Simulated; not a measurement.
# NiGe3: magnetic states, part 2 of 3

Aim, for NiGe3: relax the cell, then find which magnetic order is lowest, then follow the energy without spin against volume.

DFT PBEsol, scalar-relativistic, plane waves, PAW. Earlier steps stand in the parts before.

**4. The relaxation**

Input file input.yaml:

```yaml
crystal:
  lattice:
    - [0.0, 3.1477114616, 3.1477114616]
    - [3.1477114616, 0.0, 3.1477114616]
    - [3.1477114616, 3.1477114616, 0.0]
  atoms:
    - { symbol: Ge, position: [0.25, 0.25, 0.25] }
    - { symbol: Ge, position: [0.75, 0.75, 0.75] }
    - { symbol: Ge, position: [0.5, 0.5, 0.5] }
    - { symbol: Ni, position: [0.0, 0.0, 0.0] }
basis:
  ecutwfc: 420
kpoints:
  mp_grid: { grid: [12, 12, 12] }
hamiltonian:
  xc: pbesol
scf:
  occupations: { method: gaussian, width: 0.1 }
output:
  forces: true
  stress: true
  eigenvalues: true
relax:
  adjacent_minimum: "off"
  f_tol: 0.01
  max_steps: 80
  cell: { stress_tol: 0.05 }
```

Started as:

```console
$ dft run input.yaml --threads 1 --pin off --max-ram 2560MiB --backend cpu --events-out ev --progress --plain --runs-dir out
```

Output:

```text
Warning: RAYON_NUM_THREADS=1 ignored (pool sized by the plan → 1); use --threads N
Engine: dft, x86_64-unknown-linux-gnu
Pseudopotentials: kind: paw
Pseudopotential: Ge, paw, valence charge 14, recommended cutoff 420 eV (normal), Ge.paw
Pseudopotential: Ni, paw, valence charge 18, recommended cutoff 420 eV (normal), Ni.paw
Functional definition: PBEsol
  exchange = pbesol_x
  correlation = pbesol_c
Crystal: 4 atoms, lattice volume = 62.376 Å³
Basis set: ecut = 420 eV, 1243 PW (Γ), exchange–correlation on 60×60×60 points (8 copies of the dense FFT grid, shifted against one another)
Bands: 36, of which v1, the nominal top of the filled ones, is band 30 counted from 1 (29 counted from 0)
Symmetry: 48 space group operations
Space group: Fm-3m (ITA 225), of the structure as read, at distance tolerance 4.0e-5 Å
k-points: 72 of 1728
Non-local potential: Ge, projectors of the file, l = 0: 2, l = 1: 2, l = 2: 3, l = 3: 1
Non-local potential: Ni, projectors of the file, l = 0: 3, l = 1: 2, l = 2: 3, l = 3: 1
PAW form: soft (Blöchl's): semilocal exchange-correlation on the pseudo side does not see the compensation charge
PAW frozen core: Ge, regenerated for the run's functional, and the local potential with it (the file was generated under x = pbe(κ = 0.804, μ = 0.2195149727645171), c = pbe(β = 0.06672455060314922))
PAW frozen core: Ni, regenerated for the run's functional, and the local potential with it (the file was generated under x = pbe(κ = 0.804, μ = 0.2195149727645171), c = pbe(β = 0.06672455060314922))
PAW one-centre angular grid: Ge, 590 points (default); XC on 64 Gauss nodes
PAW one-centre angular grid: Ni, 590 points (default); XC on 64 Gauss nodes
Initial density: superposition of atomic densities (neutral atoms: chi_scale 0, normalization atom), corrected by the library's trained network
Initial wavefunctions: pseudopotential atomic-orbital guess
Functional: x = pbesol(κ = 0.804, μ = 0.12345679012345678), c = pbesol(β = 0.046)
SCF iter   1: F=—  HF=-18564.476236 eV  |F-HF|=—  |Δ(HF+E_count)|=         —  Δρ=9.45e-3  dr2=2.97e-2  ethr=1.77e-3  ⟨swp⟩=4.9  Hψ=8585  notcnv=0
preconditioner: auto → Kerker (q_TF=auto, 2.711 Å⁻¹)  [metal: Δε(μ)=0.004 eV  Ē_g=19.261 eV  σ=0.100 eV  W_gap=0.02  n_scr=14 (ndim 8)  ℏωp=33.9 eV  f_vac=0.000  D(μ)=2.62/eV (n_scr^D=14)]
SCF iter   2: F=—  HF=-18564.472601 eV  |F-HF|=—  |Δ(HF+E_count)|=   3.63e-3  Δρ=2.87e-3  dr2=2.79e-3  ethr=4.95e-5  ⟨swp⟩=2.6  Hψ=4582  notcnv=0
SCF iter   3: F=—  HF=-18564.472298 eV  |F-HF|=—  |Δ(HF+E_count)|=   3.03e-4  Δρ=7.78e-4  dr2=3.61e-4  ethr=4.65e-6  ⟨swp⟩=2.0  Hψ=2941  notcnv=0
SCF iter   4: F=—  HF=-18564.472217 eV  |F-HF|=—  |Δ(HF+E_count)|=   8.12e-5  Δρ=2.30e-4  dr2=5.90e-5  ethr=6.02e-7  ⟨swp⟩=2.6  Hψ=4339  notcnv=0  defer=2
SCF iter   5: F=—  HF=-18564.472197 eV  |F-HF|=—  |Δ(HF+E_count)|=   2.00e-5  Δρ=1.42e-4  dr2=1.71e-5  ethr=9.83e-8  ⟨swp⟩=2.0  Hψ=4281  notcnv=0  defer=2
SCF iter   6: F=—  HF=-18564.472194 eV  |F-HF|=—  |Δ(HF+E_count)|=   2.79e-6  Δρ=1.64e-5  dr2=2.48e-7  ethr=2.85e-8  ⟨swp⟩=2.0  Hψ=2985  notcnv=0  defer=2
SCF iter   7: F=-18564.472194 eV  HF=-18564.472194 eV  |F-HF|=9.84e-9  |Δ(HF+E_count)|=   1.66e-7  Δρ=6.90e-6  dr2=1.34e-8  ethr=1.67e-10  ⟨swp⟩=6.9  Hψ=11205  notcnv=0
SCF 1 converged in 7 iterations: F = -18564.472194 eV  dr2 = 1.34e-8
relax step   1: F+E_penalty+E_count = -18564.47219440 eV  Δ(F+E_penalty+E_count) = +0.000e0 eV  max|allowed force component| = 1.156e-17 eV/Å  Δτ_max = 0.0000 Å  P = +0.508 GPa  Ω = 62.376 Å³  (7 SCF iters, dr2 threshold 1.00e-7 eV, accepted)
Crystal: 4 atoms, lattice volume = 62.759 Å³
Initial density: handed on by an earlier stage of this run
Initial wavefunctions: those handed on with the density
iter 1 solved again at ethr=7.68e-7 eV; its pass at ethr=3.10e-3 eV (dr2=4.61e-4 eV) is discarded
SCF iter   1: F=—  HF=-18564.472617 eV  |F-HF|=—  |Δ(HF+E_count)|=         —  Δρ=7.27e-4  dr2=4.26e-4  ethr=7.68e-7  ⟨swp⟩=2.0  Hψ=11168  notcnv=0
preconditioner: auto → Kerker (q_TF=auto, 2.708 Å⁻¹)  [metal: Δε(μ)=0.003 eV  Ē_g=19.277 eV  σ=0.100 eV  W_gap=0.02  n_scr=14 (ndim 8)  ℏωp=33.8 eV  f_vac=0.000  D(μ)=2.54/eV (n_scr^D=14)]
SCF iter   2: F=—  HF=-18564.472594 eV  |F-HF|=—  |Δ(HF+E_count)|=   2.26e-5  Δρ=3.39e-4  dr2=1.23e-4  ethr=7.10e-7  ⟨swp⟩=1.0  Hψ=2592  notcnv=0
SCF iter   3: F=—  HF=-18564.472583 eV  |F-HF|=—  |Δ(HF+E_count)|=   1.06e-5  Δρ=8.42e-5  dr2=8.32e-6  ethr=2.05e-7  ⟨swp⟩=1.1  Hψ=2602  notcnv=0
iter 4 did not close the SCF: its close was put off for the readings that it lacked (scf_convergence_deferred on its scf_iter line)
SCF iter   4: F=-18564.472582 eV  HF=-18564.472583 eV  |F-HF|=3.08e-7  |Δ(HF+E_count)|=   8.60e-7  Δρ=2.30e-5  dr2=2.66e-7  ethr=1.39e-8  ⟨swp⟩=3.0  Hψ=4720  notcnv=0
iter 5 did not close the SCF: its close was put off for the readings that it lacked (scf_convergence_deferred on its scf_iter line)
SCF iter   5: F=-18564.472582 eV  HF=-18564.472583 eV  |F-HF|=7.98e-8  |Δ(HF+E_count)|=   8.49e-8  Δρ=1.16e-5  dr2=5.93e-8  ethr=4.43e-10  ⟨swp⟩=2.1  Hψ=4020  notcnv=0
SCF iter   6: F=-18564.472583 eV  HF=-18564.472583 eV  |F-HF|=1.36e-9  |Δ(HF+E_count)|=   1.87e-8  Δρ=2.71e-6  dr2=4.91e-9  ethr=9.88e-11  ⟨swp⟩=2.0  Hψ=8773  notcnv=0
SCF 2 converged in 6 iterations: F = -18564.472583 eV  dr2 = 4.91e-9
relax step   2: F+E_penalty+E_count = -18564.47258253 eV  Δ(F+E_penalty+E_count) = -3.881e-4 eV  max|allowed force component| = 1.966e-16 eV/Å  Δτ_max = 0.0000 Å  P = -0.106 GPa  Ω = 62.759 Å³  energy of the carried Pulay correction = -8.884e-5 eV  (6 SCF iters, dr2 threshold 4.00e-7 eV, accepted)
Crystal: 4 atoms, lattice volume = 62.692 Å³
iter 1 solved again at ethr=2.07e-8 eV; its pass at ethr=3.10e-3 eV (dr2=1.24e-5 eV) is discarded
SCF iter   1: F=—  HF=-18564.472618 eV  |F-HF|=—  |Δ(HF+E_count)|=         —  Δρ=1.23e-4  dr2=1.23e-5  ethr=2.07e-8  ⟨swp⟩=2.0  Hψ=10999  notcnv=0
preconditioner: auto → Kerker (q_TF=auto, 2.708 Å⁻¹)  [metal: Δε(μ)=0.005 eV  Ē_g=19.277 eV  σ=0.100 eV  W_gap=0.03  n_scr=14 (ndim 8)  ℏωp=33.8 eV  f_vac=0.000  D(μ)=2.53/eV (n_scr^D=14)]
SCF iter   2: F=—  HF=-18564.472620 eV  |F-HF|=—  |Δ(HF+E_count)|=   2.10e-6  Δρ=5.60e-5  dr2=3.40e-6  ethr=2.04e-8  ⟨swp⟩=1.0  Hψ=2592  notcnv=0
SCF iter   3: F=—  HF=-18564.472620 eV  |F-HF|=—  |Δ(HF+E_count)|=   4.00e-7  Δρ=1.42e-5  dr2=2.37e-7  ethr=5.67e-9  ⟨swp⟩=1.1  Hψ=2601  notcnv=0
iter 4 did not close the SCF: its close was put off for the readings that it lacked (scf_convergence_deferred on its scf_iter line)
SCF iter   4: F=-18564.472620 eV  HF=-18564.472620 eV  |F-HF|=9.12e-9  |Δ(HF+E_count)|=   2.51e-8  Δρ=3.79e-6  dr2=7.51e-9  ethr=3.95e-10  ⟨swp⟩=2.1  Hψ=4274  notcnv=0
iter 5 did not close the SCF: its close was put off for the readings that it lacked (scf_convergence_deferred on its scf_iter line)
SCF iter   5: F=-18564.472620 eV  HF=-18564.472620 eV  |F-HF|=2.00e-9  |Δ(HF+E_count)|=   2.37e-9  Δρ=1.85e-6  dr2=1.55e-9  ethr=1.25e-11  ⟨swp⟩=2.0  Hψ=4204  notcnv=0
SCF iter   6: F=-18564.472620 eV  HF=-18564.472620 eV  |F-HF|=4.37e-11  |Δ(HF+E_count)|=  4.29e-10  Δρ=4.48e-7  dr2=1.30e-10  ethr=2.58e-12  ⟨swp⟩=1.7  Hψ=7612  notcnv=0
SCF 3 converged in 6 iterations: F = -18564.472620 eV  dr2 = 1.30e-10
relax step   3: F+E_penalty+E_count = -18564.47261993 eV  Δ(F+E_penalty+E_count) = -3.740e-5 eV  max|allowed force component| = 2.082e-16 eV/Å  Δτ_max = 0.0000 Å  P = -0.001 GPa  Ω = 62.692 Å³  energy of the carried Pulay correction = -7.350e-5 eV  (6 SCF iters, dr2 threshold 2.79e-8 eV, accepted)
Initial wavefunctions: pseudopotential atomic-orbital guess (no wavefunctions were taken with the density)
iter 1 solved again at ethr=1.77e-8 eV; its pass at ethr=3.10e-3 eV (dr2=1.06e-5 eV) is discarded
SCF iter   1: F=—  HF=-18564.472689 eV  |F-HF|=—  |Δ(HF+E_count)|=         —  Δρ=1.69e-4  dr2=3.69e-7  ethr=1.77e-8  ⟨swp⟩=3.0  Hψ=16161  notcnv=0
preconditioner: auto → Kerker (q_TF=auto, 2.708 Å⁻¹)  [metal: Δε(μ)=0.005 eV  Ē_g=19.278 eV  σ=0.100 eV  W_gap=0.03  n_scr=14 (ndim 8)  ℏωp=33.8 eV  f_vac=0.000  D(μ)=2.53/eV (n_scr^D=14)]
SCF iter   2: F=—  HF=-18564.472698 eV  |F-HF|=—  |Δ(HF+E_count)|=   8.98e-6  Δρ=8.58e-5  dr2=9.97e-8  ethr=6.16e-10  ⟨swp⟩=1.0  Hψ=2592  notcnv=0
SCF iter   3: F=—  HF=-18564.472699 eV  |F-HF|=—  |Δ(HF+E_count)|=   1.42e-6  Δρ=3.58e-6  dr2=5.25e-10  ethr=1.66e-10  ⟨swp⟩=1.0  Hψ=2592  notcnv=0
SCF iter   4: F=—  HF=-18564.472699 eV  |F-HF|=—  |Δ(HF+E_count)|=  5.46e-11  Δρ=4.87e-7  dr2=8.59e-11  ethr=1.00e-12  ⟨swp⟩=2.0  Hψ=4606  notcnv=0
iter 5 did not close the SCF: its close was put off for the readings that it lacked (scf_convergence_deferred on its scf_iter line)
SCF iter   5: F=-18564.472699 eV  HF=-18564.472699 eV  |F-HF|=1.46e-11  |Δ(HF+E_count)|=  7.28e-12  Δρ=2.49e-7  dr2=3.07e-11  ethr=1.00e-12  ⟨swp⟩=1.0  Hψ=2592  notcnv=0
iter 6 did not close the SCF: its close was put off for the readings that it lacked (scf_convergence_deferred on its scf_iter line)
SCF iter   6: F=-18564.472699 eV  HF=-18564.472699 eV  |F-HF|=7.28e-12  |Δ(HF+E_count)|=  7.28e-12  Δρ=1.86e-8  dr2=1.48e-13  ethr=1.00e-12  ⟨swp⟩=1.0  Hψ=2592  notcnv=0
iter 7 did not close the SCF: its close was put off for the readings that it lacked (scf_convergence_deferred on its scf_iter line)
SCF iter   7: F=-18564.472699 eV  HF=-18564.472699 eV  |F-HF|=3.64e-12  |Δ(HF+E_count)|=  3.64e-12  Δρ=1.79e-8  dr2=1.83e-13  ethr=1.00e-12  ⟨swp⟩=1.0  Hψ=2592  notcnv=0
iter 8 did not close the SCF: its close was put off for the readings that it lacked (scf_convergence_deferred on its scf_iter line)
SCF iter   8: F=-18564.472699 eV  HF=-18564.472699 eV  |F-HF|=0.00e0  |Δ(HF+E_count)|=    0.00e0  Δρ=9.92e-9  dr2=4.89e-14  ethr=1.00e-12  ⟨swp⟩=1.0  Hψ=2592  notcnv=0
SCF iter   9: F=-18564.472699 eV  HF=-18564.472699 eV  |F-HF|=3.64e-12  |Δ(HF+E_count)|=  3.64e-12  Δρ=1.92e-9  dr2=2.90e-15  ethr=1.00e-12  ⟨swp⟩=1.0  Hψ=5473  notcnv=0
SCF 4 converged in 9 iterations: F = -18564.472699 eV  dr2 = 2.90e-15
relax step   4: F+E_penalty+E_count = -18564.47269932 eV  Δ(F+E_penalty+E_count) = -7.938e-5 eV  max|allowed force component| = 2.244e-16 eV/Å  Δτ_max = 0.0000 Å  P = -0.002 GPa  Ω = 62.692 Å³  stress off target by 2.04e-3 GPa  SCF on the basis re-selected at this cell (its energy is not comparable with the rows above)  (9 SCF iters)
basis re-selected at this cell: Δ(F+E_penalty+E_count) = -7.938e-5 eV, ΔP = -0.001 GPa vs the last step (what re-selecting the basis moved, of the pressure what is left beyond the Pulay correction that the steps carried, after the strain that the cell walked since its last selection, with what the two solves' SCF thresholds leave and, on support functions, any second-order correction that the steps lacked; it is no measure of the basis error at this ecutwfc). This SCF's stress stands 2.04e-3 GPa from its target on what of the cell is left free (relax.cell.stress_tol is 5.00e-2 GPa) and its largest allowed force component is 2.24e-16 eV/Å (relax.f_tol is 1.00e-2 eV/Å): within both
SCF converged after 9 iterations
Free energy (F): -18564.472699 eV
Harris-Foulkes:  -18564.472699 eV  (|F-HF|=3.64e-12)
Internal energy: -18564.460048 eV  (E = F + TS)
E sigma→0 (E₀):  -18564.466373 eV
Entropy (-TS):   -0.012652 eV (-3.163 meV/atom)
Fermi energy:    13.380323 eV
--- Per-component energies (eV) ---
  E_band       = -612.457007
  E_kinetic    = 618.867370
  E_local      = -10061.014667  (includes V_loc(G=0)·N_el)
  E_nonlocal   = 1896.296940
  E_hartree    = 4348.001201
  E_xc         = -310.513728
  E_vxc        = -304.584527  (∫ρ·V_xc dr)
  E_paw        = -7529.492494  (= ΣΔE_a)
  E_vpaw       = -1458.025614  (= ΣTr[D̂ρ^β])
  E_aug_tail   = 0.001091  (compensation charges beyond the density's cutoff)
  E_ewald      = -7529.556858
  E_core_change = 2.951098  (= ΣΔE_core)
  E_smearing   = -0.012652  (= −TS)
  E_closure    = -0.000000  (closes the sum)
  Σ components = -18564.472699   (vs F -18564.472699, Δ=0.00e0)
--- Forces (eV/Å), atoms counted from 1 ---
  atom   1  Ge     0.00000000     0.00000000     0.00000000
  atom   2  Ge    -0.00000000    -0.00000000    -0.00000000
  atom   3  Ge     0.00000000     0.00000000    -0.00000000
  atom   4  Ni     0.00000000    -0.00000000    -0.00000000
  max |Σ_I F_I| component: 5.55e-17 eV/Å
--- Stress (GPa, compression-positive) ---
       -0.002041      -0.000000      -0.000000
       -0.000000      -0.002041      -0.000000
       -0.000000      -0.000000      -0.002041
  P = ⅓ Tr σ = -0.0020 GPa (-0.020 kbar)
--- Band table (eV; the first three rows and the last of 72) ---
  k-point 0: bands = ["-89.1883", "-49.7539", "-49.7539", "-49.7539", "-11.4928", "-11.4928", "-11.4928", "-11.4757", "-11.4757", "-11.3089", "-11.3089", "-11.3089", "-11.2939", "-11.2939", "-11.2413", "-11.2413", "-11.2413", "-11.2306", "-11.2306", "-0.2516", "8.3661", "9.9749", "9.9749", "9.9749", "10.3226", "11.6623", "11.6623", "11.9986", "11.9986", "11.9986", "14.0050", "14.0050", "14.0050", "15.3619", "15.3619", "15.3619"]
  k-point 1: bands = ["-89.1883", "-49.7539", "-49.7539", "-49.7539", "-11.4937", "-11.4937", "-11.4930", "-11.4745", "-11.4745", "-11.3079", "-11.3079", "-11.3061", "-11.2932", "-11.2932", "-11.2439", "-11.2422", "-11.2422", "-11.2315", "-11.2315", "-0.1752", "7.9456", "9.6668", "9.9448", "9.9448", "10.4059", "11.4418", "11.4418", "12.2621", "12.2621", "12.5057", "13.9467", "13.9534", "13.9534", "15.3385", "15.3385", "15.5015"]
  k-point 2: bands = ["-89.1883", "-49.7539", "-49.7539", "-49.7539", "-11.4960", "-11.4960", "-11.4933", "-11.4712", "-11.4712", "-11.3049", "-11.3049", "-11.2988", "-11.2912", "-11.2912", "-11.2513", "-11.2449", "-11.2449", "-11.2337", "-11.2337", "0.0531", "6.9921", "8.9752", "9.8521", "9.8521", "11.1153", "11.2340", "11.2340", "12.4516", "12.5772", "12.5772", "13.7085", "13.7085", "14.3505", "15.5174", "15.5174", "16.1890"]
  k-point 71: bands = ["-89.1883", "-49.7539", "-49.7539", "-49.7539", "-11.5084", "-11.4977", "-11.4977", "-11.4579", "-11.4499", "-11.2995", "-11.2995", "-11.2991", "-11.2886", "-11.2740", "-11.2585", "-11.2585", "-11.2504", "-11.2504", "-11.2289", "3.6146", "3.9958", "3.9958", "6.9194", "10.8374", "10.8374", "11.6266", "11.6759", "12.0660", "13.1666", "13.2520", "13.2520", "14.7659", "17.7983", "18.8389", "19.2939", "19.2939"]
--- Relaxed structure (3 steps of the walk, 3 accepted, 1 SCFs on fresh bases) ---
  F+E_penalty+E_count = -18564.47269932 eV   max|allowed force component| = 2.244e-16 eV/Å   (the final SCF, on the basis selected at the relaxed cell)
  cell:  # Å, volume = 62.6924 Å³
    - [3.120915370148549e-34, 3.1530310252071176, 3.1530310252071176]
    - [3.1530310252071176, -2.4839938660365997e-34, 3.1530310252071176]
    - [3.1530310252071176, 3.1530310252071176, 2.5476860164477946e-34]
  atoms:
    - { symbol: Ge, position: [0.25, 0.25, 0.25] }
    - { symbol: Ge, position: [0.7500000000000001, 0.7500000000000001, 0.7500000000000001] }
    - { symbol: Ge, position: [0.5, 0.5, 0.5] }
    - { symbol: Ni, position: [-9.998344025477491e-36, 3.4655614749663014e-36, 1.59734500167987e-35] }
```

Run time: 17 s. Hardware: 1 thread of Intel Xeon 6975P-C (Granite Rapids), shared host; peak memory 0.46 GiB.

The steps of the relaxation:

| step | energy from step 1 (eV/cell) | largest force component (eV/Å) | pressure (GPa) | volume (Å³) |
| --- | --- | --- | --- | --- |
| 1 | 0.0000 | 0.0000 | 0.51 | 62.38 |
| 2 | -0.0004 | 0.0000 | -0.11 | 62.76 |
| 3 | -0.0004 | 0.0000 | 0.00 | 62.69 |
| 4 | -0.0005 | 0.0000 | 0.00 | 62.69 |

Step 1 is the start. Step 4 repeats the geometry before it on a plane-wave basis chosen anew for that cell, so its energy need not be comparable with the rows above.

Lengths and angles in the start's conventional setting:

|  | before | after | change |
| --- | --- | --- | --- |
| a (Å) | 6.295 | 6.306 | +0.2 % |
| b (Å) | 6.295 | 6.306 | +0.2 % |
| c (Å) | 6.295 | 6.306 | +0.2 % |
| volume (Å³/atom) | 15.59 | 15.67 | +0.5 % |
| shortest distance (Å) | 2.726 | 2.731 | +0.2 % |
| space group (0.01 Å) | Fm-3m | Fm-3m | same |

Forces and stress were held to the start's 48 operations: a distortion of lower symmetry was not tested.

**5. Start: large parallel starting moments**

Input file input.yaml:

```yaml
crystal:
  lattice:
    - [0.0, 3.1530310252, 3.1530310252]
    - [3.1530310252, 0.0, 3.1530310252]
    - [3.1530310252, 3.1530310252, 0.0]
  atoms:
    - { symbol: Ge, position: [0.25, 0.25, 0.25] }
    - { symbol: Ge, position: [0.75, 0.75, 0.75] }
    - { symbol: Ge, position: [0.5, 0.5, 0.5] }
    - { symbol: Ni, position: [0.0, 0.0, 0.0], spin: 2.5 }
basis:
  ecutwfc: 420
kpoints:
  mp_grid: { grid: [12, 12, 12] }
hamiltonian:
  xc: pbesol
scf:
  occupations: { method: gaussian, width: 0.1 }
  lower_state_search: "off"
output:
  forces: true
  stress: true
  eigenvalues: true
  populations: true
magnetization:
  spin_polarized: true
```

Started as:

```console
$ dft run input.yaml --threads 1 --pin off --max-ram 2560MiB --backend cpu --events-out ev --progress --plain --runs-dir out
```

Output, cut to the lines that bear on the results:

```text
Warning: RAYON_NUM_THREADS=1 ignored (pool sized by the plan → 1); use --threads N
[...]
Pseudopotentials: kind: paw
Pseudopotential: Ge, paw, valence charge 14, recommended cutoff 420 eV (normal), Ge.paw
Pseudopotential: Ni, paw, valence charge 18, recommended cutoff 420 eV (normal), Ni.paw
Functional definition: PBEsol
[...]
Crystal: 4 atoms, lattice volume = 62.692 Å³
Basis set: ecut = 420 eV, 1243 PW (Γ), exchange–correlation on 60×60×60 points (8 copies of the dense FFT grid, shifted against one another)
[...]
WARN: the starting moments were not kept: the SCF closed with an absolute magnetisation of 1.2e-6 μB, where they sum to 2.5 μB in size (1 site). That is at most 0.1 of that sum. Measured as dr2_m measures the in/out step, that magnetisation stands 2.6e-13 eV from none, at or under the [...]
  atom   2  Ge    -0.00000000     0.00000000    -0.00000000
  atom   3  Ge     0.00000000    -0.00000000    -0.00000000
  atom   4  Ni    -0.00000000     0.00000000     0.00000000
[...]
--- Stress (GPa, compression-positive) ---
       -0.002037      -0.000000       0.000000
       -0.000000      -0.002037      -0.000000
        0.000000       0.000000      -0.002037
  P = ⅓ Tr σ = -0.0020 GPa (-0.020 kbar)
--- Band table (eV; the first three rows and the last of 144) ---
[...]
--- Löwdin populations: 4 sites ---
  site symbol       q [e]    m [muB]
     0     Ge     14.1144    -0.0000
     1     Ge     14.1144    -0.0000
     2     Ge     14.0190    -0.0000
     3     Ni     17.4792     0.0000
  spilling = 0.004551 (of n_electrons = 60.000000)
```

It took 20 s on 1 thread of Intel Xeon 6975P-C (Granite Rapids), shared host; peak memory 0.54 GiB.

This run gives -4641.1166 eV/atom at zero smearing, pressure 0.00 GPa and no gap on the mesh. The moments have vanished. The log warns that the starting moments were lost.

**6. Magnetic start: antiferromagnetic, doubled cell, propagation vector (0, 0, 1/2)**

Input file input.yaml:

```yaml
crystal:
  lattice:
    - [0.0, 3.1530310252, 3.1530310252]
    - [3.1530310252, 0.0, 3.1530310252]
    - [6.3060620504, 6.3060620504, 0.0]
  atoms:
    - { symbol: Ge, position: [0.25, 0.25, 0.125] }
    - { symbol: Ge, position: [0.75, 0.75, 0.375] }
    - { symbol: Ge, position: [0.5, 0.5, 0.25] }
    - { symbol: Ni, position: [1.0, 0.0, 0.0], spin: 1.0 }
    - { symbol: Ge, position: [0.25, 0.25, 0.625] }
    - { symbol: Ge, position: [0.75, 0.75, 0.875] }
    - { symbol: Ge, position: [0.5, 0.5, 0.75] }
    - { symbol: Ni, position: [1.0, 0.0, 0.5], spin: -1.0 }
basis:
  ecutwfc: 420
kpoints:
  mp_grid: { grid: [12, 12, 6] }
hamiltonian:
  xc: pbesol
scf:
  occupations: { method: gaussian, width: 0.1 }
  lower_state_search: "off"
output:
  forces: true
  stress: true
  eigenvalues: true
  populations: true
magnetization:
  spin_polarized: true
```

Started as:

```console
$ dft run input.yaml --threads 1 --pin off --max-ram 2560MiB --backend cpu --events-out ev --progress --plain --runs-dir out
```

Output, cut to the lines that bear on the results:

```text
Warning: RAYON_NUM_THREADS=1 ignored (pool sized by the plan → 1); use --threads N
[...]
Pseudopotentials: kind: paw
Pseudopotential: Ge, paw, valence charge 14, recommended cutoff 420 eV (normal), Ge.paw
Pseudopotential: Ni, paw, valence charge 18, recommended cutoff 420 eV (normal), Ni.paw
Functional definition: PBEsol
[...]
Crystal: 8 atoms, lattice volume = 125.385 Å³
Basis set: ecut = 420 eV, 2467 PW (Γ), exchange–correlation on 60×60×120 points (8 copies of the dense FFT grid, shifted against one another)
[...]
WARN: the starting moments were not kept: the SCF closed with an absolute magnetisation of 2.9e-6 μB, where they sum to 2 μB in size (2 sites). That is at most 0.1 of that sum. Measured as dr2_m measures the in/out step, that magnetisation stands 4.6e-13 eV from none, at or under the [...]
--- Stress (GPa, compression-positive) ---
       -0.002002       0.000000      -0.000000
        0.000000      -0.002002      -0.000000
       -0.000000      -0.000000      -0.002002
  P = ⅓ Tr σ = -0.0020 GPa (-0.020 kbar)
--- Band table (eV; the first three rows and the last of 196) ---
[...]
--- Löwdin populations: 8 sites ---
  site symbol       q [e]    m [muB]
     0     Ge     14.1144    -0.0000
     1     Ge     14.1144     0.0000
     2     Ge     14.0190    -0.0000
     3     Ni     17.4792    -0.0000
     4     Ge     14.1144     0.0000
     5     Ge     14.1144    -0.0000
     6     Ge     14.0190    -0.0000
     7     Ni     17.4792     0.0000
  spilling = 0.004551 (of n_electrons = 120.000000)
```

Wall time 59 s (1 thread of Intel Xeon 6975P-C (Granite Rapids), shared host); peak memory 1.2 GiB.

Result: -4641.1166 eV/atom at zero smearing, pressure 0.00 GPa and no gap on the mesh. The moments have vanished. The log warns that the starting moments were lost.

(Continued in part 3 of 3.)
